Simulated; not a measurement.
**ThTe (CsCl type): response to moved atoms and strain**

Aim: move atoms of ThTe (CsCl type) or strain its cell, and read the forces, the stress and the rise in energy.

Computed with an electronic-structure code (DFT LDA, scalar-relativistic, plane waves, PAW, unless a step's input says otherwise).

3 further runs of the same task are left out: 3 set aside as unsound or not needed.

**1. The starting structure**

Symmetry: Pm-3m, No. 221, cubic system. The conventional cell has a = 3.783 Å, b = 3.783 Å, c = 3.783 Å, α = 90.00°, β = 90.00°, γ = 90.00°. Around Th (site symmetry m-3m) lie 8 Te at 3.28 Å. Around Te (site symmetry m-3m) lie 8 Th at 3.28 Å.

Coordinates:

```xyz
2
Lattice="3.7831 0.0000 0.0000 0.0000 3.7831 0.0000 0.0000 0.0000 3.7831" Properties=species:S:1:pos:R:3 pbc="T T T"
Th    0.0000    0.0000    0.0000
Te    1.8915    1.8915    1.8915
```

This cell comes from an earlier session at LDA: 27.071 Å³/atom at -0.01 GPa, on a 8×8×8 mesh.

The changes: atom 1 (Th) moved 0.12 Å along x; strain e5 = +0.01, atoms carried along.

**2. Atom 1 (Th) moved 0.12 Å along x**

Input file input.yaml:

```yaml
crystal:
  lattice:
    - [3.7830683236, 0.0, 0.0]
    - [0.0, 3.7830683236, 0.0]
    - [0.0, 0.0, 3.7830683236]
  atoms:
    - { symbol: Th, position: [0.0317202836, 0.0, 0.0] }
    - { symbol: Te, position: [0.5, 0.5, 0.5] }
basis:
  ecutwfc: 420
  ecutrho_ratio: 4
kpoints:
  mp_grid: { grid: [8, 8, 8] }
hamiltonian:
  xc: lda
scf:
  occupations: { method: gaussian, width: 0.05 }
output:
  forces: true
  stress: true
  eigenvalues: true
```

Run with:

```
dft run input.yaml --threads 4 --pin off --max-ram 4096MiB --backend cpu --events-out ev --progress --plain --runs-dir out
```

Output, cut to the lines that bear on the results:

```text
Warning: RAYON_NUM_THREADS=4 ignored (pool sized by the plan → 4); use --threads N
[...]
Pseudopotentials: kind: paw
Pseudopotential: Th, paw, valence charge 12, recommended cutoff 420 eV (normal), Th.paw
Pseudopotential: Te, paw, valence charge 16, recommended cutoff 420 eV (normal), Te.paw
Functional definition: SPW92
[...]
Crystal: 2 atoms, lattice volume = 54.142 Å³
Basis set: ecut = 420 eV, 1021 PW (Γ)
Bands: 18, of which v1, the nominal top of the filled ones, is band 14 counted from 1 (13 counted from 0)
Symmetry: 8 space group operations
Space group: P4mm (ITA 99), of the structure as read, at distance tolerance 3.8e-5 Å
k-points: 75 of 512 (time reversal used)
[...]
SCF iter   1: F=—  HF=-19701.846151 eV  |F-HF|=—  |Δ(HF+E_count)|=         —  Δρ=6.18e-3  dr2=1.00e-2  ethr=1.77e-3  ⟨swp⟩=5.7  Hψ=6545  notcnv=0
[...]
SCF iter   6: F=-19701.843371 eV  HF=-19701.843371 eV  |F-HF|=1.76e-9  |Δ(HF+E_count)|=   2.36e-8  Δρ=3.84e-6  dr2=6.30e-9  ethr=3.57e-10  ⟨swp⟩=7.1  Hψ=6762  notcnv=0
[...]
SCF converged after 6 iterations
Free energy (F): -19701.843371 eV
[...]
E sigma→0 (E₀):  -19701.842137 eV
Entropy (-TS):   -0.002467 eV (-1.233 meV/atom)
Fermi energy:    16.044032 eV
[...]
--- Forces (eV/Å), atoms counted from 1 ---
  atom   1  Th    -0.57733125     0.00000000     0.00000000
  atom   2  Te     0.57735444    -0.00000000     0.00000000
[...]
--- Stress (GPa, compression-positive) ---
        0.245598      -0.000000       0.000000
       -0.000000       0.505056       0.000000
        0.000000       0.000000       0.505056
  P = ⅓ Tr σ = 0.4186 GPa (4.186 kbar)
--- Band table (eV; the first three rows and the last of 75) ---
  k-point 0: bands = ["-24.0935", "-21.3953", "-21.3948", "-21.3948", "-21.3902", "-21.3896", "-1.6646", "-1.6609", "-1.6609", "2.6725", "13.5152", "13.8496", "14.0398", "14.0398", "14.4177", "17.3940", "17.3940", "17.4018"]
[...]
```

Wall time 2.3 s (4 threads of an Arm CPU, shared host); peak memory 0.41 GiB.

Read off: volume 27.071 Å³/atom, pressure 0.42 GPa, metallic.

Forces on the atoms, as numbers:

| atom | x (eV/Å) | y (eV/Å) | z (eV/Å) |
| --- | --- | --- | --- |
| Th1 | -0.577 | 0.000 | 0.000 |
| Te2 | 0.577 | 0.000 | 0.000 |

**3. Strain e5 = +0.01, atoms carried along**

Input file input.yaml:

```yaml
crystal:
  lattice:
    - [3.7830683236, 0.0, 0.0189153416]
    - [0.0, 3.7830683236, 0.0]
    - [0.0189153416, 0.0, 3.7830683236]
  atoms:
    - { symbol: Th, position: [0.0, 0.0, 0.0] }
    - { symbol: Te, position: [0.5, 0.5, 0.5] }
basis:
  ecutwfc: 420
  ecutrho_ratio: 4
kpoints:
  mp_grid: { grid: [8, 8, 8] }
hamiltonian:
  xc: lda
scf:
  occupations: { method: gaussian, width: 0.05 }
output:
  forces: true
  stress: true
  eigenvalues: true
```

Run with:

```
dft run input.yaml --threads 4 --pin off --max-ram 4096MiB --backend cpu --events-out ev --progress --plain --runs-dir out
```

Output, cut to the lines that bear on the results:

```text
Warning: RAYON_NUM_THREADS=4 ignored (pool sized by the plan → 4); use --threads N
[...]
[... 4 set-up lines as earlier in the session ...]
[...]
Crystal: 2 atoms, lattice volume = 54.140 Å³
Basis set: ecut = 420 eV, 1025 PW (Γ)
Bands: 18, of which v1, the nominal top of the filled ones, is band 14 counted from 1 (13 counted from 0)
[... 1 set-up line as earlier in the session ...]
Space group: Cmmm (ITA 65), of the structure as read, at distance tolerance 3.8e-5 Å
k-points: 105 of 512
[...]
SCF iter   1: F=—  HF=-19701.880031 eV  |F-HF|=—  |Δ(HF+E_count)|=         —  Δρ=6.15e-3  dr2=1.01e-2  ethr=1.77e-3  ⟨swp⟩=5.6  Hψ=9132  notcnv=0
[...]
SCF iter   6: F=-19701.877182 eV  HF=-19701.877182 eV  |F-HF|=1.70e-9  |Δ(HF+E_count)|=   1.99e-8  Δρ=4.01e-6  dr2=6.07e-9  ethr=3.57e-10  ⟨swp⟩=7.0  Hψ=9379  notcnv=0
[...]
SCF converged after 6 iterations
Free energy (F): -19701.877182 eV
[...]
E sigma→0 (E₀):  -19701.875950 eV
Entropy (-TS):   -0.002464 eV (-1.232 meV/atom)
Fermi energy:    16.046336 eV
[...]
--- Forces (eV/Å), atoms counted from 1 ---
  atom   1  Th     0.00000000     0.00000000    -0.00000000
  atom   2  Te     0.00000000     0.00000000     0.00000000
[...]
--- Stress (GPa, compression-positive) ---
       -0.009095      -0.000000      -0.490704
       -0.000000       0.005884      -0.000000
       -0.490704      -0.000000      -0.009095
  P = ⅓ Tr σ = -0.0041 GPa (-0.041 kbar)
--- Band table (eV; the first three rows and the last of 105) ---
  k-point 0: bands = ["-24.0968", "-21.3927", "-21.3925", "-21.3923", "-21.3875", "-21.3871", "-1.6688", "-1.6596", "-1.6507", "2.6679", "13.8600", "13.8606", "14.0451", "14.0489", "14.0525", "17.3892", "17.3966", "17.4051"]
[...]
```

Run time: 1.8 s. Hardware: 4 threads of an Arm CPU, shared host; peak memory 0.41 GiB.

Result: volume 27.070 Å³/atom, pressure 0.00 GPa, metallic.

**4. The distortions side by side**

| change | change of free energy (meV/atom) | largest force (eV/Å) | largest change of stress (GPa) |
| --- | --- | --- | --- |
| atom 1 (Th) moved 0.12 Å along x | 17.32 | 0.577 | 0.52 |
| strain e5 = +0.01, atoms carried along | 0.41 | 0.000 | 0.49 |

Moving atom 1 by 0.12 Å meets a restoring force of 0.577 eV/Å along the move, a force constant of about 4.8 eV/Å². The strain e5 = +0.01 changes that stress component by -0.49 GPa (compression positive), a ratio of 49 GPa; that is a secant over a finite strain with the atoms carried along, not the elastic constant. No change lowers the energy by more than 0.5 meV/atom; other distortions weren't tried. Spin–orbit coupling is left out, though the cell holds Th; in elements this heavy it can shift levels and gaps by tenths of an eV.
